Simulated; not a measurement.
# C3H12AlN: the cost of one run

Computed with an electronic-structure code, Gaussian basis. Level: PBE0-D4, def2-SVP first, then def2-TZVP.

152 further runs of the same task are left out: 152 set aside as unsound or not needed.

## 1. Starting geometry

The guess: 17 atoms, charge 0, spin multiplicity 1.

Atoms are counted from 1 here; the program's logs count them from 0.

Bond lengths: Al1–C2 2.196 Å, Al1–C3 1.990 Å, Al1–C4 1.990 Å, Al1–H5 1.721 Å, Al1–N6 1.926 Å, C2–H7 1.093 Å, C2–H8 1.096 Å, C2–H9 1.093 Å, C3–H10 1.096 Å, C3–H11 1.095 Å, C3–H12 1.095 Å, C4–H13 1.095 Å, C4–H14 1.096 Å, C4–H15 1.095 Å, H5–N6 1.300 Å, N6–H16 1.013 Å, N6–H17 1.013 Å. Angles: C2–Al1–C3 107.4°, C2–Al1–C4 109.0°, C2–Al1–H5 43.4°, C2–Al1–N6 84.7°, C3–Al1–C4 125.2°, C3–Al1–H5 117.8°, C3–Al1–N6 112.2°, C4–Al1–H5 116.8°, C4–Al1–N6 110.7°, H5–Al1–N6 41.3°, Al1–C2–H7 116.9°, Al1–C2–H8 90.9°, Al1–C2–H9 127.5°, H7–C2–H8 105.0°, H7–C2–H9 107.1°, H8–C2–H9 104.5°, Al1–C3–H10 113.8°, Al1–C3–H11 112.1° and more.

Geometry (Å):

```
Al   -0.0110   -0.3538   -0.0091
C     0.1449    1.7721    0.5177
C    -1.6630   -1.0581    0.8476
C     1.7920   -1.1877    0.1166
H    -0.1150    1.1510   -0.8379
N    -0.3377    0.2971   -1.7926
H    -0.7924    2.3116    0.6770
H     0.4991    1.5158    1.5228
H     0.8740    2.4974    0.1475
H    -2.5718   -0.5118    0.5723
H    -1.6076   -1.0222    1.9403
H    -1.8496   -2.1069    0.5949
H     1.9211   -2.0333   -0.5670
H     2.6090   -0.4915   -0.1046
H     1.9923   -1.5815    1.1182
H    -1.2449    0.4417   -2.2198
H     0.3605    0.3600   -2.5240
```

Distances that are to change: Al1–N6 1.93 Å, C2–H5 1.51 Å, Al1–C2 2.20 Å, H5–N6 1.30 Å.

## 2. Relaxing the guess with the reacting distances held

The input, hold/in.yaml:

```yaml
crystal:
  periodic: [false, false, false]
  atoms:
    - {symbol: Al, position_ang: [-0.011000, -0.353800, -0.009100]}
    - {symbol: C, position_ang: [0.144900, 1.772100, 0.517700]}
    - {symbol: C, position_ang: [-1.663000, -1.058100, 0.847600]}
    - {symbol: C, position_ang: [1.792000, -1.187700, 0.116600]}
    - {symbol: H, position_ang: [-0.115000, 1.151000, -0.837900]}
    - {symbol: N, position_ang: [-0.337700, 0.297100, -1.792600]}
    - {symbol: H, position_ang: [-0.792400, 2.311600, 0.677000]}
    - {symbol: H, position_ang: [0.499100, 1.515800, 1.522800]}
    - {symbol: H, position_ang: [0.874000, 2.497400, 0.147500]}
    - {symbol: H, position_ang: [-2.571800, -0.511800, 0.572300]}
    - {symbol: H, position_ang: [-1.607600, -1.022200, 1.940300]}
    - {symbol: H, position_ang: [-1.849600, -2.106900, 0.594900]}
    - {symbol: H, position_ang: [1.921100, -2.033300, -0.567000]}
    - {symbol: H, position_ang: [2.609000, -0.491500, -0.104600]}
    - {symbol: H, position_ang: [1.992300, -1.581500, 1.118200]}
    - {symbol: H, position_ang: [-1.244900, 0.441700, -2.219800]}
    - {symbol: H, position_ang: [0.360500, 0.360000, -2.524000]}
basis:
  gaussian: {orbitals: def2-SVP}
hamiltonian: {xc: pbe0, dispersion: d4}
relax: {f_tol: 0.04, max_steps: 150, escape_saddle: false, constraints: [{distance: [0, 5]}, {distance: [1, 4]}, {distance: [0, 1]}, {distance: [4, 5]}]}
```

On the command line:

```console
> dft run in.yaml --threads 8 --pin off --events-out ev --progress --plain --max-ram 19148MiB
```

**Question.** How long does this run take on 8 threads of Oxide Virtual Turin-like, shared host?

About 15 s.
